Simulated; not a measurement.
# Sr2C: from a guess to a relaxed structure, part 2 of 4

Aim: relax a trial structure of Sr2C and see where it ends.

DFT PBE, scalar-relativistic, plane waves, PAW.

**5. Spin check on a coarse mesh**

input.yaml

```yaml
crystal:
  lattice:
    - [4.2584033043, 0.0, 0.0]
    - [-2.1292016521, 3.6878854411, 0.0]
    - [0.0, 0.0, 7.4804480352]
  atoms:
    - { symbol: Sr, position: [0.6666666667, 0.3333333333, 0.5] }
    - { symbol: Sr, position: [0.6666666667, 0.3333333333, 0.0] }
    - { symbol: C, position: [0.0, 0.0, 0.5], spin: 1.0 }
basis:
  ecutwfc: 420
kpoints:
  mp_grid: { grid: [6, 6, 2] }
hamiltonian:
  xc: pbe
scf:
  occupations: { method: gaussian, width: 0.1 }
  lower_state_search: "off"
output:
  forces: true
  stress: true
  eigenvalues: true
  populations: true
magnetization:
  spin_polarized: true
```

On the command line:

```
dft run input.yaml --threads 1 --pin off --max-ram 2560MiB --backend cpu --events-out ev --progress --plain --runs-dir out
```

What it wrote, cut to the lines that bear on the results:

```text
[...]
SCF converged after 18 iterations
Magnetization: 1.5933 μB (12.7967 up, 11.2033 down)
Absolute magnetization: 1.8560 μB (∫|ρ↑−ρ↓|, with the PAW one-centre terms)
Spin contamination: 0.0967 ħ² per cell (⟨S²⟩ above its minimum at these occupations)
Per-site moments (μB) at R_I (Å): [(0.09025179406598861, 1.0141684963002169), (0.044410669227300595, 1.54284240726), (1.082338279706507, 1.0141684963002169)]
[...]
--- Band table (eV; the first three rows and the last of 28) ---
  k-point 0 ↑: bands = ["-32.5510", "-29.7608", "-14.5999", "-14.4101", "-14.4101", "-12.0734", "-11.7570", "-11.7570", "-4.6337", "1.9807", "3.1646", "3.1646", "3.4586", "5.2604", "6.8367", "6.8367", "7.3359"]
[...]
--- Löwdin populations: 3 sites ---
  site symbol       q [e]    m [muB]
     0     Sr      8.4655    -0.0707
     1     Sr      9.2720     0.0883
     2      C      5.4497     1.5464
  spilling = 0.033866 (of n_electrons = 24.000000)
```

Wall time 11 s (1 thread of Arm Neoverse V1, shared host); peak memory 0.36 GiB.

Site by site:

```
atom  moment in the atom's sphere (μB)  Löwdin electrons
 Sr1                              0.09              8.47
 Sr2                              0.04              9.27
  C3                              1.08              5.45
```

The Löwdin counts miss 0.81 of the 24 electrons, which the atomic orbitals do not span, so they are no charges.

The same cell is solved with trial moments on C. The largest site moment that stays is 1.08 μB and the cell's total 1.59 μB. The workflow keeps spin only above 0.25 μB on a site, so spin is kept from here on.

**6. Relaxation on the finer mesh**

The end of the coarse run is made exact in the group found at a tolerance of 0.06 Å and reduced to its primitive cell.

input.yaml

```yaml
crystal:
  lattice:
    - [4.2584033043, 0.0, 0.0]
    - [-2.1292016521, 3.6878854411, 0.0]
    - [0.0, 0.0, 7.4804480352]
  atoms:
    - { symbol: Sr, position: [0.6666666667, 0.3333333333, 0.5] }
    - { symbol: Sr, position: [0.6666666667, 0.3333333333, 0.0] }
    - { symbol: C, position: [0.0, 0.0, 0.5], spin: 1.19 }
basis:
  ecutwfc: 420
kpoints:
  mp_grid: { grid: [12, 12, 6] }
hamiltonian:
  xc: pbe
scf:
  occupations: { method: gaussian, width: 0.1 }
output:
  forces: true
  stress: true
  eigenvalues: true
  populations: true
  write_density: true
  write_potential: true
  elf: true
  volumetric_format: npy
magnetization:
  spin_polarized: true
relax:
  adjacent_minimum: "off"
  f_tol: 0.01
  max_steps: 80
  cell: { stress_tol: 0.05 }
```

On the command line:

```
dft run input.yaml --threads 1 --pin off --max-ram 2560MiB --backend cpu --events-out ev --progress --plain --runs-dir out
```

What it wrote:

```text
Warning: RAYON_NUM_THREADS=1 ignored (pool sized by the plan → 1); use --threads N
Engine: dft, aarch64-unknown-linux-gnu
Pseudopotentials: kind: paw
Pseudopotential: Sr, paw, valence charge 10, recommended cutoff 420 eV (normal), Sr.paw
Pseudopotential: C, paw, valence charge 4, recommended cutoff 420 eV (normal), C.paw
Functional definition: PBE
  parameter kappa = 0.804
  parameter beta = 0.06672455060314922
  exchange = pbe_x(kappa = kappa, mu = beta*pi^2/3)
  correlation = pbe_c(beta = beta)
Crystal: 3 atoms, lattice volume = 117.477 Å³
Basis set: ecut = 420 eV, 2299 PW (Γ), exchange–correlation on 60×60×108 points (8 copies of the dense FFT grid, shifted against one another)
Bands: 17, of which v1, the nominal top of the filled ones, is band 12 counted from 1 (11 counted from 0)
Symmetry: 12 space group operations
Space group: P-6m2 (ITA 187), of the structure as read, at distance tolerance 4.9e-5 Å
Magnetic group: BNS 187.209 (UNI 1439), of the structure as read, at distance tolerance 4.9e-5 Å
k-points: 76 of 864 (time reversal used)
Non-local potential: Sr, projectors of the file, l = 0: 3, l = 1: 2, l = 2: 2
Non-local potential: C, projectors of the file, l = 0: 2, l = 1: 2, l = 2: 1
PAW form: soft (Blöchl's): semilocal exchange-correlation on the pseudo side does not see the compensation charge
PAW one-centre angular grid: Sr, 110 points (default); XC on 64 Gauss nodes
PAW one-centre angular grid: C, 110 points (default); XC on 64 Gauss nodes
Initial density: superposition of atomic densities (chi_scale 0.1, normalization cell, long waves kept (reshape's long-wave potential 0.26 eV rms))
Starting moments: Σ|m| = 1.19 μB on 1 of 3 sites
Initial wavefunctions: pseudopotential atomic-orbital guess
Functional: x = pbe(κ = 0.804, μ = 0.2195149727645171), c = pbe(β = 0.06672455060314922)
SCF iter   1: F=—  HF=-7335.998072 eV  |F-HF|=—  |Δ(HF+E_count)|=         —  Δρ=1.94e-2 (↑1.68e-2 ↓1.94e-2)  dr2=6.28e0  dr2_m=1.88e-2  M=0.904 μB ∫|m|=1.058 μB  β_m=0.30  ethr=3.10e-3  ⟨swp⟩=8.1  Hψ=17836  notcnv=0
preconditioner: auto → Kerker (q_TF=auto, 2.094 Å⁻¹)  [metal: Δε(μ)=0.006 eV  Ē_g=4.797 eV  σ=0.100 eV  W_gap=0.03  n_scr=22 (ndim 8)  ℏωp=9.7 eV  f_vac=0.000  D(μ)=1.66/eV (n_scr^D=2)]
spin=Collinear: Kerker preconditioning applied to the charge; magnetization (m = ρ↑ − ρ↓) channel mixes plain (no charge-response kernel on spin).
SCF iter   2: F=—  HF=-7335.484098 eV  |F-HF|=—  |Δ(HF+E_count)|=   5.14e-1  Δρ=1.10e-2 (↑1.10e-2 ↓7.16e-3)  dr2=1.49e0  dr2_m=1.11e-2  M=1.112 μB ∫|m|=1.228 μB  β_m=0.30  ethr=3.10e-3  ⟨swp⟩=2.3  Hψ=4834  notcnv=0  defer=33
SCF iter   3: F=—  HF=-7335.353620 eV  |F-HF|=—  |Δ(HF+E_count)|=   1.30e-1  Δρ=7.49e-3 (↑7.49e-3 ↓5.17e-3)  dr2=2.30e-1  dr2_m=8.19e-3  M=1.222 μB ∫|m|=1.317 μB  β_m=1.00  ethr=3.10e-3  ⟨swp⟩=1.2  Hψ=2601  notcnv=0  defer=33
SCF iter   4: F=—  HF=-7335.338860 eV  |F-HF|=—  |Δ(HF+E_count)|=   1.48e-2  Δρ=5.24e-3 (↑5.24e-3 ↓2.25e-3)  dr2=1.98e-1  dr2_m=6.80e-3  M=1.366 μB ∫|m|=1.480 μB  β_m=1.00  ethr=9.59e-4  ⟨swp⟩=2.7  Hψ=4927  notcnv=0  defer=74
SCF iter   5: F=—  HF=-7335.346413 eV  |F-HF|=—  |Δ(HF+E_count)|=   7.55e-3  Δρ=4.41e-3 (↑2.07e-3 ↓4.41e-3)  dr2=1.10e-1  dr2_m=5.59e-3  M=1.513 μB ∫|m|=1.660 μB  β_m=1.00  ethr=8.26e-4  ⟨swp⟩=2.2  Hψ=3381  notcnv=0  defer=71
SCF iter   6: F=—  HF=-7335.350734 eV  |F-HF|=—  |Δ(HF+E_count)|=   4.32e-3  Δρ=2.02e-3 (↑1.38e-3 ↓2.02e-3)  dr2=1.44e-2  dr2_m=2.70e-3  M=1.600 μB ∫|m|=1.773 μB  β_m=1.00  ethr=4.59e-4  ⟨swp⟩=1.2  Hψ=3535  notcnv=0  defer=57
SCF iter   7: F=—  HF=-7335.356404 eV  |F-HF|=—  |Δ(HF+E_count)|=   5.67e-3  Δρ=1.67e-3 (↑7.19e-4 ↓1.67e-3)  dr2=2.83e-2  dr2_m=8.36e-4  M=1.650 μB ∫|m|=1.850 μB  β_m=1.00  ethr=6.01e-5  ⟨swp⟩=1.5  Hψ=2866  notcnv=0  defer=57
SCF iter   8: F=—  HF=-7335.355855 eV  |F-HF|=—  |Δ(HF+E_count)|=   5.49e-4  Δρ=5.90e-4 (↑4.93e-4 ↓5.90e-4)  dr2=4.67e-3  dr2_m=4.71e-5  M=1.647 μB ∫|m|=1.864 μB  β_m=0.30  ethr=6.01e-5  ⟨swp⟩=1.5  Hψ=2667  notcnv=0  defer=57
Mixer restart at iter 8: flushing history
spin-set hold released at iteration 8 (site moments contracting): the magnetisation degrees of freedom join the quasi-Newton model from the next iteration; the mixer history was flushed
SCF iter   9: F=—  HF=-7335.356578 eV  |F-HF|=—  |Δ(HF+E_count)|=   7.23e-4  Δρ=3.31e-4 (↑3.31e-4 ↓2.02e-4)  dr2=7.14e-4  dr2_m=3.89e-5  M=1.643 μB ∫|m|=1.861 μB  β_m=0.43  ethr=1.95e-5  ⟨swp⟩=1.0  Hψ=2597  notcnv=0  defer=57
SCF iter  10: F=—  HF=-7335.357490 eV  |F-HF|=—  |Δ(HF+E_count)|=   9.12e-4  Δρ=2.06e-4 (↑2.06e-4 ↓9.55e-5)  dr2=1.82e-4  dr2_m=1.80e-5  M=1.644 μB ∫|m|=1.866 μB  β_m=0.58  ethr=2.98e-6  ⟨swp⟩=1.9  Hψ=2848  notcnv=0  defer=57
SCF iter  11: F=—  HF=-7335.357777 eV  |F-HF|=—  |Δ(HF+E_count)|=   2.87e-4  Δρ=7.59e-5 (↑7.59e-5 ↓5.41e-5)  dr2=2.21e-5  dr2_m=3.55e-6  M=1.647 μB ∫|m|=1.875 μB  β_m=0.79  ethr=7.56e-7  ⟨swp⟩=2.0  Hψ=3153  notcnv=0  defer=57
SCF iter  12: F=—  HF=-7335.357847 eV  |F-HF|=—  |Δ(HF+E_count)|=   7.02e-5  Δρ=2.86e-5 (↑2.86e-5 ↓1.83e-5)  dr2=2.89e-6  dr2_m=2.07e-7  M=1.653 μB ∫|m|=1.884 μB  β_m=0.90  ethr=9.19e-8  ⟨swp⟩=3.1  Hψ=4380  notcnv=0  defer=61
SCF iter  13: F=—  HF=-7335.357849 eV  |F-HF|=—  |Δ(HF+E_count)|=   1.31e-6  Δρ=1.04e-5 (↑7.68e-6 ↓1.04e-5)  dr2=3.96e-7  dr2_m=6.26e-8  M=1.653 μB ∫|m|=1.884 μB  β_m=0.95  ethr=1.21e-8  ⟨swp⟩=2.0  Hψ=3183  notcnv=0  defer=61
SCF iter  14: F=—  HF=-7335.357850 eV  |F-HF|=—  |Δ(HF+E_count)|=   1.04e-6  Δρ=3.38e-6 (↑3.38e-6 ↓2.81e-6)  dr2=3.22e-8  dr2_m=7.37e-9  M=1.654 μB ∫|m|=1.885 μB  β_m=0.97  ethr=4.17e-10  ⟨swp⟩=15.4  Hψ=23299  notcnv=0
iter 15 did not close the SCF: its close was put off until two iterations running show no level that it waits for move by more than its bar (scf_convergence_deferred on its scf_iter line)
SCF iter  15: F=-7335.357850 eV  HF=-7335.357850 eV  |F-HF|=1.62e-9  |Δ(HF+E_count)|=   1.19e-7  Δρ=8.83e-7 (↑8.83e-7 ↓4.81e-7)  dr2=3.02e-9  dr2_m=2.24e-10  M=1.655 μB ∫|m|=1.885 μB  β_m=0.99  ethr=1.34e-10  ⟨swp⟩=11.2  Hψ=17539  notcnv=0
SCF iter  16: F=-7335.357850 eV  HF=-7335.357850 eV  |F-HF|=8.37e-11  |Δ(HF+E_count)|=   3.95e-9  Δρ=2.30e-7 (↑2.30e-7 ↓2.28e-7)  dr2=4.69e-10  dr2_m=2.13e-11  M=1.655 μB ∫|m|=1.885 μB  ethr=1.26e-11  ⟨swp⟩=6.3  Hψ=14847  notcnv=0
SCF 1 converged in 16 iterations: F = -7335.357850 eV  dr2 = 4.69e-10
relax step   1: F+E_penalty+E_count = -7335.35784968 eV  Δ(F+E_penalty+E_count) = +0.000e0 eV  max|allowed force component| = 3.392e-16 eV/Å  Δτ_max = 0.0000 Å  P = +1.386 GPa  Ω = 117.477 Å³  (16 SCF iters, dr2 threshold 1.00e-7 eV, accepted)
[... 17 lines left out ...]
relax step   2: F+E_penalty+E_count = -7335.38603488 eV  Δ(F+E_penalty+E_count) = -2.819e-2 eV  max|allowed force component| = 1.357e-16 eV/Å  Δτ_max = 0.0000 Å  P = +0.102 GPa  Ω = 123.077 Å³  energy of the carried Pulay correction = -1.441e-3 eV  (8 SCF iters, dr2 threshold 3.00e-7 eV, accepted)
[... 13 lines left out ...]
relax step   3: F+E_penalty+E_count = -7335.38762739 eV  Δ(F+E_penalty+E_count) = -1.593e-3 eV  max|allowed force component| = 4.333e-16 eV/Å  Δτ_max = 0.0000 Å  P = +0.103 GPa  Ω = 123.607 Å³  energy of the carried Pulay correction = -1.571e-3 eV  (7 SCF iters, dr2 threshold 3.00e-7 eV, accepted)
[... 15 lines left out ...]
relax step   4: F+E_penalty+E_count = -7335.38935963 eV  Δ(F+E_penalty+E_count) = -1.732e-3 eV  max|allowed force component| = 2.128e-16 eV/Å  Δτ_max = 0.0000 Å  P = +0.018 GPa  Ω = 125.583 Å³  energy of the carried Pulay correction = -2.052e-3 eV  (8 SCF iters, dr2 threshold 3.00e-7 eV, accepted)
[... 12 lines left out ...]
relax step   5: F+E_penalty+E_count = -7335.39212357 eV  Δ(F+E_penalty+E_count) = -2.764e-3 eV  max|allowed force component| = 2.035e-16 eV/Å  Δτ_max = 0.0000 Å  P = +0.048 GPa  Ω = 125.583 Å³  stress off target by 5.51e-2 GPa  SCF on the basis re-selected at this cell (its energy is not comparable with the rows above)  (7 SCF iters)
[... 16 lines left out ...]
relax step   6: F+E_penalty+E_count = -7335.39209094 eV  Δ(F+E_penalty+E_count) = +3.264e-5 eV  max|allowed force component| = 1.434e-16 eV/Å  Δτ_max = 0.0000 Å  P = +0.004 GPa  Ω = 126.087 Å³  energy of the carried Pulay correction = -1.217e-4 eV  (9 SCF iters, dr2 threshold 7.60e-9 eV, accepted)
[... 11 lines left out ...]
relax step   7: F+E_penalty+E_count = -7335.39221611 eV  Δ(F+E_penalty+E_count) = -1.252e-4 eV  max|allowed force component| = 1.804e-16 eV/Å  Δτ_max = 0.0000 Å  P = +0.005 GPa  Ω = 126.087 Å³  stress off target by 7.56e-3 GPa  SCF on the basis re-selected at this cell (its energy is not comparable with the rows above)  (6 SCF iters)
basis re-selected at this cell: Δ(F+E_penalty+E_count) = -1.252e-4 eV, ΔP = +0.001 GPa vs the last step (what re-selecting the basis moved, of the pressure what is left beyond the Pulay correction that the steps carried, after the strain that the cell walked since its last selection, with what the two solves' SCF thresholds leave and, on support functions, any second-order correction that the steps lacked; it is no measure of the basis error at this ecutwfc). This SCF's stress stands 7.56e-3 GPa from its target on what of the cell is left free (relax.cell.stress_tol is 5.00e-2 GPa) and its largest allowed force component is 1.80e-16 eV/Å (relax.f_tol is 1.00e-2 eV/Å): within both
SCF converged after 6 iterations
Magnetization: 1.6836 μB (12.8418 up, 11.1582 down)
Absolute magnetization: 1.9700 μB (∫|ρ↑−ρ↓|, with the PAW one-centre terms)
Spin contamination: 0.1165 ħ² per cell (⟨S²⟩ above its minimum at these occupations)
Per-site moments (μB) at R_I (Å): [(0.08773969193788107, 1.0373969253820274), (0.05252264113329379, 1.5825954187745899), (1.149884512667508, 1.0373969253820274)]
Free energy (F): -7335.392216 eV
Harris-Foulkes:  -7335.392216 eV  (|F-HF|=1.91e-11)
Internal energy: -7335.381986 eV  (E = F + TS)
E sigma→0 (E₀):  -7335.387101 eV
Entropy (-TS):   -0.010230 eV (-3.410 meV/atom)
Fermi energy:    4.087789 eV
--- Per-component energies (eV) ---
  E_band       = -281.927783
  E_kinetic    = 566.550839
  E_local      = -1790.591570  (includes V_loc(G=0)·N_el)
  E_nonlocal   = 433.126039
  E_hartree    = 486.049769
  E_xc         = -389.538475
  E_vxc        = -376.641707  (∫ρ·V_xc dr)
  E_paw        = -5487.392886  (= ΣΔE_a)
  E_vpaw       = -86.471007  (= ΣTr[D̂ρ^β])
  E_aug_tail   = 0.000001  (compensation charges beyond the density's cutoff)
  E_ewald      = -1153.585703
  E_smearing   = -0.010230  (= −TS)
  E_closure    = 0.000000  (closes the sum)
  Σ components = -7335.392216   (vs F -7335.392216, Δ=0.00e0)
--- Forces (eV/Å), atoms counted from 1 ---
  atom   1  Sr    -0.00000000    -0.00000000    -0.00000000
  atom   2  Sr     0.00000000    -0.00000000    -0.00000000
  atom   3  C      0.00000000     0.00000000     0.00000000
  max |Σ_I F_I| component: 1.76e-16 eV/Å
--- Stress (GPa, compression-positive) ---
        0.003700       0.000000      -0.000000
        0.000000       0.003700      -0.000000
       -0.000000      -0.000000       0.007559
  P = ⅓ Tr σ = 0.0050 GPa (0.050 kbar)
--- Band table (eV; the first three rows and the last of 152) ---
  k-point 0 ↑: bands = ["-33.1152", "-30.4773", "-15.1372", "-14.9881", "-14.9881", "-12.7462", "-12.4596", "-12.4596", "-5.1243", "1.5658", "2.6690", "2.6690", "2.9934", "4.7969", "6.2895", "6.2895", "6.6424"]
  k-point 1 ↑: bands = ["-33.1152", "-30.4773", "-15.1356", "-14.9881", "-14.9881", "-12.7491", "-12.4597", "-12.4597", "-5.1233", "1.5208", "2.6695", "2.6695", "3.1420", "4.7581", "6.2852", "6.2852", "6.5052"]
  k-point 2 ↑: bands = ["-33.1152", "-30.4773", "-15.1323", "-14.9880", "-14.9880", "-12.7550", "-12.4597", "-12.4597", "-5.1214", "1.4441", "2.6706", "2.6706", "3.4971", "4.5878", "6.2767", "6.2767", "6.2956"]
  k-point 75 ↓: bands = ["-33.0936", "-30.3815", "-15.1319", "-15.0310", "-15.0305", "-12.6947", "-12.5412", "-12.4490", "-2.6156", "3.6373", "4.2674", "4.5155", "4.6861", "5.4901", "5.6302", "5.7061", "6.2065"]
--- Relaxed structure (5 steps of the walk, 5 accepted, 2 SCFs on fresh bases) ---
  F+E_penalty+E_count = -7335.39221611 eV   max|allowed force component| = 1.804e-16 eV/Å   (the final SCF, on the basis selected at the relaxed cell)
  cell:  # Å, volume = 126.0869 Å³
    - [4.355937411824026, -2.952859896888769e-11, 3.835015583664654e-18]
    - [-2.1779687058864408, 3.7723524559494095, -1.9175077918098145e-18]
    - [6.736711564814259e-18, -3.1438388969967425e-33, 7.673189909210134]
  atoms:
    - { symbol: Sr, position: [0.6666666666666667, 0.33333333333333326, 0.49999999999999994] }
    - { symbol: Sr, position: [0.6666666666666667, 0.33333333333333326, 9.14816723583937e-34] }
    - { symbol: C, position: [-2.878355989888599e-17, 3.435122753149242e-33, 0.49999999999999994] }
--- Löwdin populations: 3 sites ---
  site symbol       q [e]    m [muB]
     0     Sr      8.5183    -0.0960
     1     Sr      9.2900     0.1088
     2      C      5.4065     1.6331
  spilling = 0.032717 (of n_electrons = 24.000000)
```

Run time: 5.6 min. Hardware: 1 thread of Arm Neoverse V1, shared host; peak memory 0.61 GiB.

The steps of the relaxation:

| step | energy from step 1 (eV/cell) | largest force component (eV/Å) | pressure (GPa) | volume (Å³) |
| --- | --- | --- | --- | --- |
| 1 | 0.0000 | 0.0000 | 1.39 | 117.48 |
| 2 | -0.0282 | 0.0000 | 0.10 | 123.08 |
| 3 | -0.0298 | 0.0000 | 0.10 | 123.61 |
| 4 | -0.0315 | 0.0000 | 0.02 | 125.58 |
| 5 | -0.0343 | 0.0000 | 0.05 | 125.58 |
| 6 | -0.0342 | 0.0000 | 0.00 | 126.09 |
| 7 | -0.0344 | 0.0000 | 0.00 | 126.09 |

Step 1 is the start. Steps 5, 7 each repeat the geometry before them on a plane-wave basis chosen anew, so the energy can jump there without any move.

|  | before | after | change |
| --- | --- | --- | --- |
| a (Å) | 4.258 | 4.356 | +2.3 % |
| b (Å) | 4.258 | 4.356 | +2.3 % |
| c (Å) | 7.480 | 7.673 | +2.6 % |
| volume (Å³/atom) | 39.16 | 42.03 | +7.3 % |
| shortest distance (Å) | 2.459 | 2.515 | +2.3 % |
| space group (0.01 Å) | P-6m2 | P-6m2 | same |

Forces and stress were held to the start's 12 operations: a distortion of lower symmetry was not tested.

Per atom:

| atom | moment in the atom's sphere (μB) | Löwdin electrons |
| --- | --- | --- |
| Sr1 | 0.09 | 8.52 |
| Sr2 | 0.05 | 9.29 |
| C3 | 1.15 | 5.41 |

The Löwdin counts miss 0.79 of the 24 electrons, which the atomic orbitals do not span, so they are no charges.

Density in a lattice plane of the grid's cell (edges 4.36 and 4.36 Å, at 0.500 of the third edge), which holds Sr and C.

Ten even steps from '0' (0.02 e/Å³) to '9' (2.67 e/Å³):
```
654311000000000000123456
543110000000000000123455
321100000000000000122344
110000000000000000112222
000000000000000000011111
000000000000000000001100
000000000000000000011100
000000000000000011121110
000000000000000123443210
000000000000012467776421
000000000000135899997521
000000000001369988998420
000000000012589767996310
000000000014799768974210
011111000124799999752100
122221111124799986421111
344332111123566643211112
555432110112333221101234
665532100001111100011345
565421000000000000012456
```
Columns run along the first of these edges and rows up along the second, over one cell in 24 and 20 even steps from the bottom left corner. Atoms in the plane (fractional): Sr at (0.67, 0.33), C at (1.00, 0.00).

ELF in the same plane.

Ten even steps from ' ' (0.04) to '@' (0.87):
```
::**%%@@@@%%**::              ..--**%%@@@@%%++::
##@@@@@@@@##++::            ..--**%%@@@@@@%%##**
@@@@@@@@%%**==::          ..--++##%%@@@@@@@@@@@@
@@@@%%##**==::..        ..::==++##%%%%@@@@@@@@@@
****++==--::..          ..::--==++******######**
::::::......            ......::::::::--------::
                                ................
                              ..--====++++==--::
..                        ..==**##%%%%%%%%%%**==
::        ......        ::**%%@@@@@@@@@@@@@@%%**
..      ::::::..      ::**@@@@@@%%##%%@@@@@@@@**
    ..--====--::    ..++@@@@@@**==--++%%@@@@%%==
  ::==******++::....--%%@@@@**::  ..++%%@@%%++..
::++##%%%%##++--..::++@@@@%%==....--##@@%%**::..
**%%@@@@@@%%**--..::**@@@@%%**==++##@@%%**--..--
@@@@@@@@@@@@**--..::**@@@@@@%%%%@@@@%%++--::==##
@@@@@@@@@@@@##--..::**@@@@@@@@@@@@##==::::++%%@@
##**##%%@@@@##--..::==%%@@@@@@%%**--..::++%%@@@@
::::++%%@@@@**--....--++****++--....--**%%@@%%**
  ::**@@@@@@**--..  ..::::::..  ..--**@@@@@@**::
```
Columns run along the first of these edges and rows up along the second, over one cell in 24 and 20 even steps from the bottom left corner. Atoms in the plane (fractional): Sr at (0.67, 0.33), C at (1.00, 0.00).

Both are smooth fields of the valence electrons: close to the nuclei they are not physical.

Spin density (up less down) in a lattice plane of the grid's cell (edges 4.36 and 4.36 Å, at 0.500 of the third edge), which holds Sr and C.

Ten even steps from ' ' (0.00 e/Å³) to '@' (0.70 e/Å³):
```
@@@@**==::..                      ....--==##@@@@
%%**==::....                      ..::--++**%%%%
==--::..                          ..::--==++**++
::....                            ....::--------
....                                ....::::::..
                                      ........  
                                                
                                                
                                                
                                                
                                                
                                                
                                                
    ........                                    
......::........                              ..
::--------::....                            ....
==++**++==--::..                        ....::--
%%%%%%**++--::..                      ....::==**
@@@@@@##++--....                      ..::==**@@
@@@@%%**==::..                      ..::==**%%@@
```
Columns run along the first of these edges and rows up along the second, over one cell in 24 and 20 even steps from the bottom left corner. Atoms in the plane (fractional): Sr at (0.67, 0.33), C at (1.00, 0.00).

The highest ELF values outside the cores: 0.87 in the shell around C, 0.7 Å from C; 0.70 between the atoms, 2.5 Å from Sr.

(Continued in part 3 of 4.)
